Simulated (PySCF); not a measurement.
# CH9NOSi2: core binding energies at several levels of theory

Aim: compute the core binding energies of CH9NOSi2 (`C[Si@H](N)[SiH2]O`) at several levels, and see how far they spread and what each costs.

Computed with PySCF 2.14.0, with density-fitted response routines of our own, on a single molecule in the gas phase. Atoms are numbered from 0 throughout.

### 1 Starting geometry

14 atoms, charge 0, multiplicity 1; geometry from: GFN2-xTB. The atoms were then displaced at random by about 0.01 Å, so the start is not that level's minimum.

Bonds of the start (Å): C0–Si1 1.89, Si1–N2 1.74, Si1–Si3 2.33, Si3–O4 1.60, C0–H5 1.11, C0–H6 1.09, C0–H7 1.05, Si1–H8 1.51, N2–H9 1.00, N2–H10 1.02, Si3–H11 1.46, Si3–H12 1.45, O4–H13 0.94.

### 2 Optimising the geometry at PBE0-D3(BJ)/def2-SVP

What the job is given:

```
{"job": {"xc": "PBE0", "basis": "def2-SVP", "d3": "d3bj", "grid": 1, "shake": 0.01, "kind": "geom"}, "charge": 0, "multiplicity": 1}
C     -1.887620    -0.841110     0.099560
Si    -0.413790     0.094960     0.814040
N     -0.665770     1.749690     0.355280
Si     1.609090    -0.592620    -0.109660
O      2.660130     0.277970     0.730030
H     -2.840360    -0.438360     0.514460
H     -1.957620    -0.698580    -0.981670
H     -1.842470    -1.873350     0.302210
H     -0.482500    -0.103170     2.305610
H     -1.540170     2.189190     0.539760
H      0.087570     2.406680     0.549520
H      1.818010    -0.356830    -1.533190
H      1.862450    -2.012360     0.064390
H      3.585900     0.182810     0.621930
```

Started as:

```bash
$ OMP_NUM_THREADS=1 python probes_run.py task.json out
```

The driver reads the jobs from task.json and runs them one after another.

What it wrote:

```text
step   0  E = -751.79333147  max force = 0.035942
step   1  E = -751.80377101  max force = 0.007287
step   2  E = -751.80444271  max force = 0.001851
step   3  E = -751.80457160  max force = 0.000737
step   4  E = -751.80465813  max force = 0.001484
step   5  E = -751.80485725  max force = 0.002477
step   6  E = -751.80502333  max force = 0.002054
step   7  E = -751.80531606  max force = 0.000993
step   8  E = -751.80542197  max force = 0.000767
step   9  E = -751.80547999  max force = 0.001025
step  10  E = -751.80552246  max force = 0.000675
step  11  E = -751.80553883  max force = 0.000613
step  12  E = -751.80554477  max force = 0.000287
optimisation converged
```

It took 78 s on 1 thread of Arm Neoverse V1, shared host; peak memory 0.52 GiB.

Step by step:

```csv
step,energy from step 0 (eV),largest force component (eV/Å)
0,0.0000,1.8482
1,-0.2841,0.3747
2,-0.3024,0.0952
3,-0.3059,0.0379
4,-0.3082,0.0763
5,-0.3136,0.1274
6,-0.3182,0.1056
7,-0.3261,0.0511
8,-0.3290,0.0394
9,-0.3306,0.0527
10,-0.3317,0.0347
11,-0.3322,0.0315
12,-0.3323,0.0148
```

Close pairs (by a distance rule), those that changed most:

```csv
bond,before (Å),after (Å),change (Å)
Si3–O4,1.602,1.684,+0.081
Si3–H12,1.453,1.501,+0.048
C0–H7,1.053,1.101,+0.048
Si3–H11,1.458,1.503,+0.045
O4–H13,0.937,0.962,+0.025
N2–H9,0.996,1.014,+0.019
Si1–Si3,2.328,2.343,+0.015
C0–H5,1.114,1.102,-0.012
```

The final coordinates are the input of the step that follows.

```csv
at the end point,value
point group (found at 0.08 Å tolerance),C1
"rotational constants (GHz, main isotopes)","4.665, 1.881, 1.470"
dipole moment (D),0.70
```

### 3 Core-electron binding energies: SCAN, X2C

What the job is given:

```
{"job": {"kind": "xps"}, "charge": 0, "multiplicity": 1}
C     -1.949719    -0.783227    -0.155289
Si    -0.556618    -0.007132     0.837140
N     -0.474988     1.706095     0.559544
Si     1.573990    -0.662496     0.116351
O      2.516261     0.668543     0.534615
H     -2.924406    -0.383843     0.168647
H     -1.831970    -0.569843    -1.228289
H     -1.975232    -1.874838    -0.011434
H     -0.754512    -0.419298     2.273600
H     -1.214433     2.322367     0.879643
H      0.437677     2.131063     0.698966
H      1.622326    -0.895802    -1.367728
H      2.092773    -1.919239     0.752518
H      3.422054     0.675631     0.211649
```

With the program's defaults for keys left out, this is: delta-SCF UKS SCAN, pcX-2 on the ionised atom, pcseg-1 elsewhere, spin-free X2C.

What it wrote:

```text
ground state, core basis on atom 0 (C), 154 functions
  cycle   1  E = -753.46579822  |g| = 8.72e-01
  cycle   2  E = -753.08626137  |g| = 1.58e+00
  cycle   3  E = -753.61649612  |g| = 1.76e-01
  cycle   4  E = -753.62299720  |g| = 7.10e-02
  cycle   5  E = -753.62414433  |g| = 1.41e-02
  cycle   6  E = -753.62419886  |g| = 6.66e-03
  cycle   7  E = -753.62420981  |g| = 2.09e-03
  cycle   8  E = -753.62420991  |g| = 4.44e-04
  E(ground) = -753.69647904 Eh
hole in C 1s of atom 0
  cycle   1  E = -742.39814302  |g| = 1.50e+00
  cycle   2  E = -741.82993221  |g| = 1.73e+00
  cycle   3  E = -742.92411668  |g| = 3.21e-01
  cycle   4  E = -742.95458076  |g| = 1.66e-01
  cycle   5  E = -742.96613543  |g| = 5.33e-02
  cycle   6  E = -742.96730881  |g| = 1.02e-02
  cycle   7  E = -742.96734111  |g| = 7.51e-03
  cycle   8  E = -742.96736352  |g| = 2.76e-03
  cycle   9  E = -742.96736829  |g| = 6.92e-04
  cycle  10  E = -742.96736836  |g| = 2.57e-04
  E(ion) = -743.03846776 Eh   <S^2> = 0.7670   hole on atom = 1.000   binding energy = 290.019 eV
ground state, core basis on atom 1 (Si), 165 functions
  cycle   1  E = -753.72239134  |g| = 2.87e-01
  cycle   2  E = -753.72242857  |g| = 4.03e-02
  cycle   3  E = -753.72237138  |g| = 3.43e-02
  cycle   4  E = -753.72261357  |g| = 7.48e-03
  cycle   5  E = -753.72262765  |g| = 1.07e-03
  cycle   6  E = -753.72262736  |g| = 1.94e-04
  E(ground) = -753.75347662 Eh
hole in Si 1s of atom 1
  cycle   1  E = -684.80678002  |g| = 4.35e+00
  cycle   2  E = -684.87145554  |g| = 2.17e+00
  cycle   3  E = -685.47821808  |g| = 8.03e-01
  cycle   4  E = -685.82382383  |g| = 3.10e-01
  cycle   5  E = -685.86321479  |g| = 1.42e-01
  cycle   6  E = -685.87280068  |g| = 3.23e-02
  cycle   7  E = -685.87320786  |g| = 1.21e-02
  cycle   8  E = -685.87327382  |g| = 5.55e-03
  cycle   9  E = -685.87328923  |g| = 1.63e-03
  cycle  10  E = -685.87329022  |g| = 3.84e-04
  E(ion) = -685.91227362 Eh   <S^2> = 0.7522   hole on atom = 1.000   binding energy = 1846.053 eV
hole in Si 2p of atom 1
  cycle   1  E = -749.46678756  |g| = 1.24e+00
  cycle   2  E = -749.28562033  |g| = 1.16e+00
  cycle   3  E = -749.75117801  |g| = 2.84e-01
  cycle   4  E = -749.79207404  |g| = 1.20e-01
  cycle   5  E = -749.79722091  |g| = 5.58e-02
  cycle   6  E = -749.79884323  |g| = 8.09e-03
  cycle   7  E = -749.79886204  |g| = 5.72e-03
  cycle   8  E = -749.79887917  |g| = 1.08e-03
  cycle   9  E = -749.79888073  |g| = 5.91e-04
  cycle  10  E = -749.79888044  |g| = 1.55e-04
  E(ion) = -749.84105477 Eh   <S^2> = 0.7522   hole on atom = 1.002   binding energy = 106.462 eV
  2p3/2 = 106.235 eV   2p1/2 = 106.859 eV
ground state, core basis on atom 2 (N), 154 functions
  cycle   1  E = -753.63885063  |g| = 7.56e-02
  cycle   2  E = -753.63882447  |g| = 2.64e-02
  cycle   3  E = -753.63881431  |g| = 2.87e-02
  cycle   4  E = -753.63899507  |g| = 5.38e-03
  cycle   5  E = -753.63900337  |g| = 4.63e-04
  E(ground) = -753.70935464 Eh
hole in N 1s of atom 2
  cycle   1  E = -738.07936870  |g| = 1.86e+00
  cycle   2  E = -737.51905465  |g| = 2.01e+00
  cycle   3  E = -738.74093751  |g| = 3.53e-01
  cycle   4  E = -738.77919588  |g| = 9.97e-02
  cycle   5  E = -738.78330019  |g| = 4.85e-02
  cycle   6  E = -738.78426711  |g| = 1.58e-02
  cycle   7  E = -738.78436607  |g| = 5.65e-03
  cycle   8  E = -738.78438026  |g| = 1.86e-03
  cycle   9  E = -738.78438305  |g| = 5.42e-04
  cycle  10  E = -738.78438419  |g| = 1.87e-04
  E(ion) = -738.85367927 Eh   <S^2> = 0.7644   hole on atom = 1.000   binding energy = 404.244 eV
ground state, core basis on atom 3 (Si), 165 functions
  cycle   1  E = -753.72291421  |g| = 2.88e-01
  cycle   2  E = -753.72300626  |g| = 4.09e-02
  cycle   3  E = -753.72297232  |g| = 3.38e-02
  cycle   4  E = -753.72314208  |g| = 1.19e-02
  cycle   5  E = -753.72317171  |g| = 1.51e-03
  cycle   6  E = -753.72317280  |g| = 2.72e-04
  E(ground) = -753.75424642 Eh
hole in Si 1s of atom 3
  cycle   1  E = -684.79253901  |g| = 4.35e+00
  cycle   2  E = -683.30163484  |g| = 2.51e+00
  cycle   3  E = -681.46386662  |g| = 2.23e+00
  cycle   4  E = -685.68550159  |g| = 6.07e-01
  cycle   5  E = -685.71436703  |g| = 5.84e-01
  cycle   6  E = -685.84809545  |g| = 9.79e-02
  cycle   7  E = -685.85265149  |g| = 4.18e-02
  cycle   8  E = -685.85341153  |g| = 1.57e-02
  cycle   9  E = -685.85352667  |g| = 4.07e-03
  cycle  10  E = -685.85353623  |g| = 1.31e-03
  cycle  11  E = -685.85353708  |g| = 2.78e-04
  E(ion) = -685.89181934 Eh   <S^2> = 0.7522   hole on atom = 1.000   binding energy = 1846.631 eV
hole in Si 2p of atom 3
  cycle   1  E = -749.45244074  |g| = 1.23e+00
  cycle   2  E = -747.83421434  |g| = 1.64e+00
  cycle   3  E = -749.38921895  |g| = 8.44e-01
  cycle   4  E = -749.74924051  |g| = 1.85e-01
  cycle   5  E = -749.77100388  |g| = 1.21e-01
  cycle   6  E = -749.77728544  |g| = 4.23e-02
  cycle   7  E = -749.77791365  |g| = 1.74e-02
  cycle   8  E = -749.77802539  |g| = 4.96e-03
  cycle   9  E = -749.77803785  |g| = 1.64e-03
  cycle  10  E = -749.77803811  |g| = 3.98e-04
  E(ion) = -749.81964040 Eh   <S^2> = 0.7515   hole on atom = 1.002   binding energy = 107.066 eV
  2p3/2 = 106.819 eV   2p1/2 = 107.444 eV
ground state, core basis on atom 4 (O), 154 functions
  cycle   1  E = -753.65623068  |g| = 9.81e-02
  cycle   2  E = -753.65575298  |g| = 6.44e-02
  cycle   3  E = -753.65591504  |g| = 5.94e-02
  cycle   4  E = -753.65651752  |g| = 5.07e-03
  cycle   5  E = -753.65652690  |g| = 5.66e-04
  cycle   6  E = -753.65652742  |g| = 1.90e-04
  E(ground) = -753.72613556 Eh
hole in O 1s of atom 4
  cycle   1  E = -733.05385032  |g| = 2.22e+00
  cycle   2  E = -730.91497332  |g| = 2.56e+00
  cycle   3  E = -733.48556495  |g| = 8.78e-01
  cycle   4  E = -733.79535803  |g| = 4.03e-01
  cycle   5  E = -733.85870945  |g| = 1.51e-01
  cycle   6  E = -733.86897433  |g| = 4.46e-02
  cycle   7  E = -733.87010944  |g| = 1.12e-02
  cycle   8  E = -733.87017137  |g| = 4.23e-03
  cycle   9  E = -733.87018242  |g| = 9.48e-04
  cycle  10  E = -733.87018324  |g| = 2.48e-04
  E(ion) = -733.94061989 Eh   <S^2> = 0.7619   hole on atom = 1.000   binding energy = 538.391 eV
```

Wall time 50 s (1 thread of Arm Neoverse V1, shared host); peak memory 0.62 GiB.

The holes in one table. −ε is the ground-state orbital energy:

```csv
hole,stands for,environment,ΔSCF (eV; 2p as the shell's mean),−ε (eV),⟨S²⟩
C1s on C0,C0,methyl carbon bonded to Si,290.02,273.1,0.767
Si1s on Si1,Si1,"silicon bonded to C, N, Si, H",1846.05,1793.1,0.752
Si2p on Si1,Si1,"silicon bonded to C, N, Si, H",106.44,95.9,0.752
N1s on N2,N2,"nitrogen bonded to Si, 2 H",404.24,385.3,0.764
Si1s on Si3,Si3,"silicon bonded to O, Si, 2 H",1846.63,1793.5,0.752
Si2p on Si3,Si3,"silicon bonded to O, Si, 2 H",107.03,96.3,0.751
O1s on O4,O4,"oxygen bonded to Si, H",538.39,516.6,0.762
```

With the spin-orbit splitting: Si1 2p3/2 106.24, 2p1/2 106.86 eV; Si3 2p3/2 106.82, 2p1/2 107.44 eV. The table gives each 2p level as the mean over the whole 2p shell (two parts 2p3/2, one part 2p1/2), which differs a little from the single hole in the log.

### 4 Core-electron binding energies: B3LYP, X2C

Settings changed since step 3:

```diff
@@ -1,2 +1,2 @@
-{"job": {"kind": "xps"}, "charge": 0, "multiplicity": 1}
+{"job": {"kind": "xps", "xc": "B3LYP"}, "charge": 0, "multiplicity": 1}
 C     -1.949719    -0.783227    -0.155289
```

Level: delta-SCF UKS B3LYP, pcX-2 on the ionised atom, pcseg-1 elsewhere, spin-free X2C.

What it wrote:

```text
ground state, core basis on atom 0 (C), 154 functions
  cycle   1  E = -753.61459904  |g| = 8.41e-01
  cycle   2  E = -753.35364505  |g| = 1.40e+00
  cycle   3  E = -753.75436848  |g| = 1.24e-01
  cycle   4  E = -753.75723080  |g| = 5.65e-02
  cycle   5  E = -753.75795507  |g| = 8.32e-03
  cycle   6  E = -753.75797037  |g| = 4.26e-03
  cycle   7  E = -753.75797336  |g| = 5.30e-04
  cycle   8  E = -753.75797551  |g| = 1.22e-04
  E(ground) = -753.75771763 Eh
hole in C 1s of atom 0
  cycle   1  E = -742.53549231  |g| = 1.51e+00
  cycle   2  E = -742.09636978  |g| = 1.67e+00
  cycle   3  E = -743.07036063  |g| = 2.54e-01
  cycle   4  E = -743.09273188  |g| = 1.01e-01
  cycle   5  E = -743.09679474  |g| = 3.04e-02
  cycle   6  E = -743.09719958  |g| = 4.07e-03
  cycle   7  E = -743.09720955  |g| = 2.17e-03
  cycle   8  E = -743.09721198  |g| = 1.27e-03
  cycle   9  E = -743.09721281  |g| = 3.71e-04
  E(ion) = -743.09696828 Eh   <S^2> = 0.7597   hole on atom = 1.000   binding energy = 290.094 eV
ground state, core basis on atom 1 (Si), 165 functions
  cycle   1  E = -753.82832050  |g| = 1.65e-01
  cycle   2  E = -753.82842237  |g| = 3.72e-02
  cycle   3  E = -753.82848965  |g| = 2.10e-02
  cycle   4  E = -753.82855976  |g| = 4.69e-03
  cycle   5  E = -753.82856639  |g| = 1.09e-03
  cycle   6  E = -753.82856546  |g| = 7.80e-05
  E(ground) = -753.82855911 Eh
hole in Si 1s of atom 1
  cycle   1  E = -684.95080067  |g| = 4.39e+00
  cycle   2  E = -685.21378394  |g| = 2.06e+00
  cycle   3  E = -685.79699870  |g| = 6.64e-01
  cycle   4  E = -686.00092466  |g| = 2.67e-01
  cycle   5  E = -686.03152537  |g| = 1.04e-01
  cycle   6  E = -686.03661295  |g| = 1.20e-02
  cycle   7  E = -686.03666131  |g| = 6.17e-03
  cycle   8  E = -686.03668190  |g| = 7.81e-04
  cycle   9  E = -686.03668193  |g| = 4.53e-04
  E(ion) = -686.03669827 Eh   <S^2> = 0.7518   hole on atom = 1.000   binding energy = 1844.710 eV
hole in Si 2p of atom 1
  cycle   1  E = -749.58026022  |g| = 1.23e+00
  cycle   2  E = -749.52942719  |g| = 1.06e+00
  cycle   3  E = -749.89331679  |g| = 2.07e-01
  cycle   4  E = -749.91328102  |g| = 9.56e-02
  cycle   5  E = -749.91666463  |g| = 3.70e-02
  cycle   6  E = -749.91735089  |g| = 4.39e-03
  cycle   7  E = -749.91736108  |g| = 1.22e-03
  cycle   8  E = -749.91736124  |g| = 4.42e-04
  E(ion) = -749.91735521 Eh   <S^2> = 0.7525   hole on atom = 1.002   binding energy = 106.429 eV
  2p3/2 = 106.201 eV   2p1/2 = 106.820 eV
ground state, core basis on atom 2 (N), 154 functions
  cycle   1  E = -753.77144138  |g| = 5.41e-02
  cycle   2  E = -753.77141424  |g| = 2.21e-02
  cycle   3  E = -753.77142076  |g| = 2.24e-02
  cycle   4  E = -753.77152664  |g| = 2.70e-03
  cycle   5  E = -753.77152939  |g| = 1.49e-04
  E(ground) = -753.77132146 Eh
hole in N 1s of atom 2
  cycle   1  E = -738.22318653  |g| = 1.87e+00
  cycle   2  E = -737.78805074  |g| = 1.96e+00
  cycle   3  E = -738.89226302  |g| = 2.80e-01
  cycle   4  E = -738.91707292  |g| = 6.10e-02
  cycle   5  E = -738.91855516  |g| = 2.63e-02
  cycle   6  E = -738.91887543  |g| = 5.56e-03
  cycle   7  E = -738.91888660  |g| = 2.77e-03
  cycle   8  E = -738.91889013  |g| = 8.96e-04
  cycle   9  E = -738.91889012  |g| = 2.60e-04
  E(ion) = -738.91883063 Eh   <S^2> = 0.7584   hole on atom = 1.000   binding energy = 404.157 eV
ground state, core basis on atom 3 (Si), 165 functions
  cycle   1  E = -753.82906862  |g| = 1.66e-01
  cycle   2  E = -753.82918830  |g| = 3.91e-02
  cycle   3  E = -753.82925596  |g| = 2.37e-02
  cycle   4  E = -753.82934029  |g| = 7.69e-03
  cycle   5  E = -753.82935322  |g| = 8.26e-04
  cycle   6  E = -753.82935410  |g| = 1.21e-04
  E(ground) = -753.82924447 Eh
hole in Si 1s of atom 3
  cycle   1  E = -684.93632650  |g| = 4.39e+00
  cycle   2  E = -683.68125573  |g| = 2.44e+00
  cycle   3  E = -682.18546949  |g| = 2.05e+00
  cycle   4  E = -685.88137117  |g| = 5.63e-01
  cycle   5  E = -685.93419726  |g| = 4.58e-01
  cycle   6  E = -686.01381632  |g| = 7.27e-02
  cycle   7  E = -686.01609404  |g| = 2.68e-02
  cycle   8  E = -686.01641427  |g| = 6.06e-03
  cycle   9  E = -686.01643123  |g| = 1.90e-03
  cycle  10  E = -686.01643359  |g| = 4.35e-04
  E(ion) = -686.01625572 Eh   <S^2> = 0.7518   hole on atom = 1.000   binding energy = 1845.285 eV
hole in Si 2p of atom 3
  cycle   1  E = -749.56630419  |g| = 1.23e+00
  cycle   2  E = -749.32881031  |g| = 1.16e+00
  cycle   3  E = -749.82829961  |g| = 3.50e-01
  cycle   4  E = -749.88918588  |g| = 1.24e-01
  cycle   5  E = -749.89474455  |g| = 4.88e-02
  cycle   6  E = -749.89586963  |g| = 1.27e-02
  cycle   7  E = -749.89594294  |g| = 4.18e-03
  cycle   8  E = -749.89595099  |g| = 1.77e-03
  cycle   9  E = -749.89595224  |g| = 6.49e-04
  cycle  10  E = -749.89595268  |g| = 2.04e-04
  E(ion) = -749.89579459 Eh   <S^2> = 0.7518   hole on atom = 1.002   binding energy = 107.035 eV
  2p3/2 = 106.792 eV   2p1/2 = 107.412 eV
ground state, core basis on atom 4 (O), 154 functions
  cycle   1  E = -753.78901354  |g| = 6.80e-02
  cycle   2  E = -753.78889962  |g| = 3.75e-02
  cycle   3  E = -753.78894599  |g| = 3.50e-02
  cycle   4  E = -753.78915115  |g| = 2.86e-03
  cycle   5  E = -753.78915230  |g| = 2.73e-04
  E(ground) = -753.78887773 Eh
hole in O 1s of atom 4
  cycle   1  E = -733.20169584  |g| = 2.23e+00
  cycle   2  E = -731.23474373  |g| = 2.52e+00
  cycle   3  E = -733.68077338  |g| = 8.24e-01
  cycle   4  E = -733.95421167  |g| = 3.61e-01
  cycle   5  E = -734.00446531  |g| = 1.24e-01
  cycle   6  E = -734.01091630  |g| = 3.25e-02
  cycle   7  E = -734.01149968  |g| = 8.47e-03
  cycle   8  E = -734.01153321  |g| = 2.63e-03
  cycle   9  E = -734.01153739  |g| = 4.96e-04
  E(ion) = -734.01106241 Eh   <S^2> = 0.7567   hole on atom = 1.000   binding energy = 538.182 eV
```

Run time: 62 s. Hardware: 1 thread of Arm Neoverse V1, shared host; peak memory 0.72 GiB.

The holes in one table. −ε is the ground-state orbital energy:

```csv
hole,stands for,environment,ΔSCF (eV; 2p as the shell's mean),−ε (eV),⟨S²⟩
C1s on C0,C0,methyl carbon bonded to Si,290.09,276.5,0.760
Si1s on Si1,Si1,"silicon bonded to C, N, Si, H",1844.71,1802.6,0.752
Si2p on Si1,Si1,"silicon bonded to C, N, Si, H",106.41,98.5,0.753
N1s on N2,N2,"nitrogen bonded to Si, 2 H",404.16,389.0,0.758
Si1s on Si3,Si3,"silicon bonded to O, Si, 2 H",1845.29,1803.0,0.752
Si2p on Si3,Si3,"silicon bonded to O, Si, 2 H",107.00,98.9,0.752
O1s on O4,O4,"oxygen bonded to Si, H",538.18,520.8,0.757
```

With the spin-orbit splitting: Si1 2p3/2 106.20, 2p1/2 106.82 eV; Si3 2p3/2 106.79, 2p1/2 107.41 eV. The table gives each 2p level as the mean over the whole 2p shell (two parts 2p3/2, one part 2p1/2), which differs a little from the single hole in the log.

(Part 1 of 4 ends here.)
